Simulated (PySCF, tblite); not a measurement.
# C₂H₁₀BClGe₂: geometry, infrared bands and NMR shifts

Aim: predict the infrared bands and NMR shifts of C₂H₁₀BClGe₂ (`C[B](C)[Ge@H]([Cl])[GeH3]`).

The runs use tblite 0.8.0 and PySCF 2.14.0, with density-fitted response routines of our own; the level of theory stands in each step. All values are computed, except where a source is named. Atoms are numbered from 0 throughout.

## Step 1: Starting geometry

16 atoms, charge 0, multiplicity 1; geometry from: force field or distance geometry start.

Bonds of the start (Å): C0–B1 1.59, B1–C2 1.58, B1–Ge3 2.03, Ge3–Cl4 2.16, Ge3–Ge5 2.40, C0–H6 1.12, C0–H7 1.10, C0–H8 1.10, C2–H9 1.12, C2–H10 1.09, C2–H11 1.12, Ge3–H12 1.55, Ge5–H13 1.56, Ge5–H14 1.55, Ge5–H15 1.56.

## Step 2: Optimising the geometry with GFN2-xTB

What the job is given:

```
{"job": {"kind": "relax", "xc": "GFN2-xTB", "basis": "xTB"}, "charge": 0, "multiplicity": 1}
C     -1.775000    -1.061900    -0.516500
B     -1.056900     0.019600     0.403000
C     -1.094300     1.507900    -0.113600
Ge     0.695900    -0.596000     1.229600
Cl     1.083300     0.350900     3.136200
Ge     2.389800    -0.028000    -0.365900
H     -2.824500    -1.178200    -0.140700
H     -1.267100    -2.037300    -0.416900
H     -1.740700    -0.788000    -1.580200
H     -1.881100     2.114300     0.396700
H     -0.128100     2.005700     0.012500
H     -1.307000     1.507700    -1.217400
H      0.637300    -2.137500     1.339300
H      3.087500     1.317500     0.014900
H      1.752500     0.203100    -1.764000
H      3.420900    -1.190800    -0.428400
```

Command:

```console
> OMP_NUM_THREADS=1 python probes_run.py task.json out
```

One launch serves the whole session: the jobs run in the order shown.

Output:

```text
step      E/eV     max force
  0    -517.88304    1.279
  1    -517.99333    1.013
  2    -518.11726    0.723
  3    -518.15591    0.603
  4    -518.20327    0.465
  5    -518.23236    0.563
  6    -518.25956    0.375
  7    -518.27387    0.338
  8    -518.29113    0.393
  9    -518.30793    0.396
 10    -518.32267    0.306
 11    -518.33045    0.254
 12    -518.33461    0.192
 13    -518.33813    0.188
 14    -518.34220    0.214
 15    -518.34641    0.172
 16    -518.34999    0.135
 17    -518.35290    0.129
 18    -518.35556    0.150
 19    -518.35816    0.164
 20    -518.36086    0.128
 21    -518.36380    0.139
 22    -518.36713    0.198
 23    -518.37104    0.275
 24    -518.37531    0.261
 25    -518.37878    0.141
 26    -518.38100    0.127
 27    -518.38298    0.131
 28    -518.38536    0.168
 29    -518.38784    0.159
 30    -518.38996    0.109
 31    -518.39157    0.140
 32    -518.39305    0.156
 33    -518.39515    0.147
 34    -518.39826    0.211
 35    -518.40218    0.222
 36    -518.40640    0.167
 37    -518.41035    0.206
 38    -518.41343    0.172
 39    -518.41559    0.101
 40    -518.41712    0.091
 41    -518.41837    0.105
 42    -518.41985    0.154
 43    -518.42199    0.178
 44    -518.42465    0.129
 45    -518.42676    0.113
 46    -518.42803    0.079
 47    -518.42920    0.092
 48    -518.43070    0.106
 49    -518.43252    0.122
 50    -518.43429    0.131
 51    -518.43575    0.108
 52    -518.43693    0.090
 53    -518.43775    0.085
 54    -518.43839    0.067
 55    -518.43901    0.070
 56    -518.43963    0.062
 57    -518.44020    0.063
 58    -518.44074    0.061
 59    -518.44133    0.070
 60    -518.44212    0.078
 61    -518.44308    0.081
 62    -518.44405    0.075
 63    -518.44483    0.062
 64    -518.44551    0.067
 65    -518.44633    0.092
 66    -518.44760    0.117
 67    -518.44941    0.134
 68    -518.45172    0.128
 69    -518.45346    0.089
 70    -518.45460    0.094
 71    -518.45530    0.062
 72    -518.45591    0.059
 73    -518.45650    0.054
 74    -518.45695    0.060
 75    -518.45753    0.053
 76    -518.45794    0.046
 77    -518.45831    0.053
 78    -518.45861    0.054
 79    -518.45891    0.038
 80    -518.45916    0.034
 81    -518.45938    0.034
 82    -518.45959    0.047
 83    -518.45985    0.049
 84    -518.46011    0.035
 85    -518.46035    0.041
 86    -518.46054    0.041
 87    -518.46076    0.047
 88    -518.46111    0.049
 89    -518.46145    0.048
 90    -518.46179    0.044
 91    -518.46206    0.042
 92    -518.46231    0.040
 93    -518.46257    0.040
 94    -518.46282    0.040
 95    -518.46307    0.040
 96    -518.46330    0.046
 97    -518.46354    0.049
 98    -518.46381    0.048
 99    -518.46408    0.043
100    -518.46431    0.032
101    -518.46448    0.036
102    -518.46458    0.047
103    -518.46474    0.028
104    -518.46494    0.033
105    -518.46516    0.048
106    -518.46556    0.062
107    -518.46610    0.065
108    -518.46687    0.059
109    -518.46773    0.056
110    -518.46798    0.104
111    -518.46391    0.342
112    -518.46863    0.048
113    -518.46887    0.038
114    -518.46919    0.112
115    -518.46955    0.037
116    -518.46977    0.037
117    -518.47071    0.065
118    -518.47122    0.043
119    -518.47162    0.047
120    -518.47213    0.043
121    -518.47248    0.036
122    -518.47272    0.029
123    -518.47283    0.022
124    -518.47290    0.018
125    -518.47297    0.023
126    -518.47305    0.023
127    -518.47313    0.023
128    -518.47321    0.018
129    -518.47325    0.016
130    -518.47328    0.014
131    -518.47330    0.012
132    -518.47333    0.011
133    -518.47335    0.013
134    -518.47339    0.019
135    -518.47345    0.024
136    -518.47353    0.026
137    -518.47361    0.020
138    -518.47367    0.012
139    -518.47370    0.015
140    -518.47374    0.018
141    -518.47378    0.017
142    -518.47381    0.013
143    -518.47384    0.014
144    -518.47388    0.016
145    -518.47393    0.023
146    -518.47403    0.032
147    -518.47420    0.039
148    -518.47442    0.041
149    -518.47466    0.033
150    -518.47487    0.029
151    -518.47504    0.028
152    -518.47457    0.129
153    -518.47530    0.029
154    -518.47545    0.030
155    -518.47426    0.226
156    -518.47579    0.022
157    -518.47595    0.025
158    -518.47197    0.355
159    -518.47617    0.024
160    -518.47632    0.021
161    -518.47576    0.180
162    -518.47663    0.015
163    -518.47675    0.013
164    -518.47684    0.046
165    -518.47688    0.024
166    -518.47692    0.013
167    -518.47697    0.012
168    -518.47700    0.013
169    -518.47705    0.014
170    -518.47711    0.017
171    -518.47720    0.019
172    -518.47726    0.022
173    -518.47732    0.021
174    -518.47736    0.020
175    -518.47741    0.018
176    -518.47745    0.025
177    -518.47751    0.017
178    -518.47758    0.016
179    -518.47765    0.015
180    -518.47772    0.012
181    -518.47779    0.016
182    -518.47783    0.018
183    -518.47768    0.059
184    -518.47788    0.020
185    -518.47790    0.017
186    -518.47786    0.072
187    -518.47804    0.023
188    -518.47808    0.020
189    -518.47814    0.018
190    -518.47816    0.016
191    -518.47820    0.019
192    -518.47824    0.020
193    -518.47828    0.019
194    -518.47831    0.016
195    -518.47835    0.015
196    -518.47841    0.014
197    -518.47846    0.023
198    -518.47849    0.016
199    -518.47853    0.015
200    -518.47855    0.014
201    -518.47857    0.013
202    -518.47860    0.013
203    -518.47863    0.013
204    -518.47865    0.013
205    -518.47867    0.012
206    -518.47869    0.012
207    -518.47871    0.009
```

The steps of the relaxation: (not every step is listed)

```
step  energy from step 0 (eV)  largest force (eV/Å)
   0                   0.0000                1.2790
   1                  -0.1103                1.0126
   2                  -0.2342                0.7226
   3                  -0.2729                0.6025
   4                  -0.3202                0.4648
   5                  -0.3493                0.5628
   6                  -0.3765                0.3746
   7                  -0.3908                0.3385
   8                  -0.4081                0.3928
  27                  -0.4999                0.1308
  46                  -0.5450                0.0785
  65                  -0.5633                0.0918
  84                  -0.5771                0.0352
 103                  -0.5817                0.0283
 122                  -0.5897                0.0286
 141                  -0.5907                0.0166
 160                  -0.5933                0.0214
 179                  -0.5946                0.0148
 198                  -0.5954                0.0163
 202                  -0.5956                0.0132
 203                  -0.5956                0.0132
 204                  -0.5956                0.0134
 205                  -0.5956                0.0122
 206                  -0.5956                0.0122
 207                  -0.5957                0.0086
```

Close pairs (by a distance rule), those that changed most:

```csv
bond,before (Å),after (Å),change (Å)
Ge5–H13,1.563,1.502,-0.061
Ge5–H15,1.555,1.503,-0.052
Ge5–H14,1.554,1.508,-0.046
C2–H11,1.124,1.088,-0.036
Ge3–Ge5,2.395,2.425,+0.029
C0–H6,1.121,1.093,-0.028
C0–B1,1.591,1.564,-0.027
C2–H9,1.117,1.091,-0.026
```

The next job starts from the end point, and lists it.

## Step 3: Infrared spectrum with GFN2-xTB

What the job is given:

```
{"job": {"kind": "ir", "xc": "GFN2-xTB", "basis": "xTB"}, "charge": 0, "multiplicity": 1}
C     -1.805966    -1.031913    -0.753042
B     -1.028137     0.087102     0.014490
C     -1.474499     1.583077     0.012370
Ge     0.686974    -0.418158     1.010242
Cl     0.948174     0.781015     2.762284
Ge     2.769505    -0.293669    -0.225595
H     -2.351892    -1.631739    -0.020884
H     -1.141996    -1.731300    -1.262022
H     -2.536595    -0.667650    -1.472653
H     -1.444872     2.010484     1.015817
H     -0.750224     2.163897    -0.564868
H     -2.456579     1.775083    -0.414646
H      0.692640    -1.843583     1.596829
H      3.576892     0.951440     0.006633
H      2.565094    -0.309738    -1.719377
H      3.743882    -1.415405     0.003013
```

Output:

```text
mode    cm-1     km/mol
  1     -36.1      0.06
  2      16.5      0.02
  3      45.5      0.33
  4      49.8      1.77
  5      70.8      3.77
  6      82.8      2.04
  7      96.0      3.02
  8     210.5      1.01
  9     225.4      2.83
 10     251.2      7.01
 11     306.3      4.62
 12     354.4     62.39
 13     357.6     15.73
 14     372.1     13.29
 15     436.9      1.67
 16     618.0    411.98
 17     645.0    175.51
 18     662.1      3.03
 19     789.7    545.31
 20     807.7      5.46
 21     840.9    186.24
 22     871.7    134.28
 23     872.6    132.71
 24     878.1     14.00
 25    1065.2    132.94
 26    1150.9    103.36
 27    1371.9     75.48
 28    1379.1     16.17
 29    1459.8      2.68
 30    1465.0      6.90
 31    1474.2      4.31
 32    1478.8      1.15
 33    1706.9    517.64
 34    1890.9    261.91
 35    1987.4    524.47
 36    2009.5    514.04
 37    2963.6     10.90
 38    2971.4     13.95
 39    2995.7     22.12
 40    2998.4     19.72
 41    3023.0      7.69
 42    3027.8     65.94
```

The strongest bands and the atoms that carry them (share of the mass-weighted mode):

```
cm⁻¹  km/mol                         atoms
 618   412.0                      H12 85 %
 645   175.5                      H12 96 %
 790   545.3  H13 29 %, H14 26 %, H15 25 %
 841   186.2    B1 22 %, H10 16 %, H6 15 %
1707   517.6                      H12 98 %
1891   261.9  H14 48 %, H15 29 %, H13 22 %
1987   524.5            H14 49 %, H15 40 %
2010   514.0            H13 66 %, H15 30 %
```

## Step 4: Shielding tensors: PBE0/pcSseg-1

Settings changed since step 3:

```diff
@@ -1,2 +1,2 @@
-{"job": {"kind": "ir", "xc": "GFN2-xTB", "basis": "xTB"}, "charge": 0, "multiplicity": 1}
+{"job": {"kind": "nmr", "xc": "PBE0", "basis": "pcSseg-1"}, "charge": 0, "multiplicity": 1}
 C     -1.805966    -1.031913    -0.753042
```

Level: GIAO PBE0/pcSseg-1 NMR shielding, non-relativistic, gas phase.

Output:

```text
coarse grid: 61408 points
cycle   1  E = -4719.9188190777  dE = -1.033e+00  |g| = 1.254e+00  |ddm| = 3.676e+00
cycle   2  E = -4719.8607408986  dE =  5.808e-02  |g| = 1.291e+00  |ddm| = 1.418e+00
cycle   3  E = -4720.0454910779  dE = -1.848e-01  |g| = 1.266e-01  |ddm| = 9.566e-01
cycle   4  E = -4720.0481897968  dE = -2.699e-03  |g| = 3.844e-02  |ddm| = 1.625e-01
cycle   5  E = -4720.0485241477  dE = -3.344e-04  |g| = 6.460e-03  |ddm| = 4.222e-02
cycle   6  E = -4720.0485313513  dE = -7.204e-06  |g| = 1.991e-03  |ddm| = 8.432e-03
final grid: 125168 points
cycle   7  E = -4720.0484496938  dE =  5.495e-08  |g| = 2.263e-03  |ddm| = 5.307e-03
cycle   8  E = -4720.0484493294  dE =  3.644e-07  |g| = 2.790e-03  |ddm| = 4.986e-03
cycle   9  E = -4720.0484508550  dE = -1.526e-06  |g| = 2.391e-04  |ddm| = 2.562e-03
cycle  10  E = -4720.0484508621  dE = -7.116e-09  |g| = 9.834e-06  |ddm| = 1.714e-04
cycle  11  E = -4720.0484508621  dE = -1.637e-11  |g| = 3.874e-06  |ddm| = 1.626e-05
converged SCF energy = -4720.0484508621

GIAO shielding tensors (ppm)
atom      isotropic    diamagn.    paramagn.     s11        s22        s33       span
  0 C      165.288     253.611     -88.324    138.374    174.451    183.038     44.664
  1 B       -7.482     189.966    -197.448    -76.025    -62.737    116.316    192.341
  2 C      164.189     253.377     -89.188    133.847    177.971    180.749     46.902
  3 Ge    1426.633    2756.282   -1329.648   1237.180   1328.270   1714.450    477.270
  4 Cl    1068.098    1149.312     -81.214   1007.017   1072.677   1124.601    117.584
  5 Ge    1670.250    2754.357   -1084.107   1595.105   1671.355   1744.292    149.187
  6 H       30.486      29.474       1.012     26.188     29.329     35.940      9.751
  7 H       30.061      31.594      -1.533     25.621     30.979     33.584      7.963
  8 H       29.947      30.250      -0.303     26.234     28.337     35.271      9.038
  9 H       29.405      30.295      -0.891     23.908     31.307     32.999      9.091
 10 H       30.411      31.007      -0.596     25.777     30.615     34.840      9.063
 11 H       29.989      29.875       0.114     26.206     28.256     35.504      9.297
 12 H       25.922      29.341      -3.419     19.302     21.963     36.501     17.199
 13 H       28.329      28.502      -0.173     21.309     23.440     40.237     18.928
 14 H       28.499      28.873      -0.375     21.317     23.578     40.602     19.285
 15 H       28.129      28.360      -0.230     21.294     22.408     40.687     19.393
```

Wall time 28 s (1 thread of AMD EPYC 9R45, shared host); peak memory 0.87 GiB.

Shifts follow as δ = σ(reference) − σ, with reference shieldings (ppm) from runs at the same level and on the same kind of geometry: ¹H TMS 31.72, ¹³C TMS 186.9, ¹¹B BF3·OEt2 100.1, ⁷³Ge GeMe4 1331, ³⁵Cl HCl 950. The references are single molecules in the gas phase. Atoms listed in one row are averaged.

```
                   atoms                                  environment  σ (ppm)  δ (ppm)
                  C0, C2                    methyl carbon bonded to B    164.7     22.2
                     H12  hydrogen on a germanium bonded to B, Cl, Ge    25.92     5.79
           H13, H14, H15         hydrogen on a germanium bonded to Ge    28.32     3.40
H6, H7, H8, H9, H10, H11      hydrogen on a methyl carbon bonded to B    30.05     1.67
                      B1                      boron bonded to 2 C, Ge     -7.5    107.5
                     Ge3             germanium bonded to B, Cl, Ge, H     1427      -96
                     Ge5                  germanium bonded to Ge, 3 H     1670     -339
                     Cl4                        chlorine bonded to Ge     1068     -118
```

The run also stored atomic charges by several schemes (e):

```csv
atoms,Mulliken,IAO,Hirshfeld,ESP fit
"C0, C2",-0.50,-0.57,-0.19,-0.70
B1,0.25,0.14,0.15,0.68
Ge3,0.14,0.43,0.22,-0.08
Cl4,-0.35,-0.33,-0.18,-0.20
Ge5,0.04,0.20,0.19,0.25
```

Mayer bond orders: C0–B1 1.07, B1–C2 1.08, B1–Ge3 0.90, Ge3–Cl4 0.92, Ge3–Ge5 0.89.

## Step 5: Results

```
                                                               quantity                 value
                              strongest single infrared mode (GFN2-xTB)  790 cm⁻¹, 545 km/mol
                                           zero-point energy (GFN2-xTB)         66.2 kcal/mol
¹³C shifts against TMS (PBE0/pcSseg-1, means over atoms taken as alike)              22.2 ppm
 ¹H shifts against TMS (PBE0/pcSseg-1, means over atoms taken as alike)  5.79, 3.40, 1.67 ppm
                            ¹¹B shifts against BF3·OEt2 (PBE0/pcSseg-1)             107.5 ppm
                              ⁷³Ge shifts against GeMe4 (PBE0/pcSseg-1)         -96, -339 ppm
                                ³⁵Cl shifts against HCl (PBE0/pcSseg-1)              -118 ppm
```

Relaxing lowered the energy by 0.596 eV in 207 steps; the close pair that moved most is Ge5–H13, from 1.563 to 1.502 Å. The lowest mode is imaginary (36i cm⁻¹), so the xTB geometry is not a minimum. The strongest single mode, at 790 cm⁻¹, has its largest shares on H13, H14 and H15 (the list is cut at 3 atoms). Unscaled tight-binding wavenumbers are off by several per cent, some by more. Its intensities can rank the bands wrongly. At PBE0/pcSseg-1: The widest tensor belongs to Ge3: span 477 ppm, with a paramagnetic part of -1330 ppm. Spin-orbit coupling is left out, which matters for shieldings and couplings at and beside the heavy atoms.
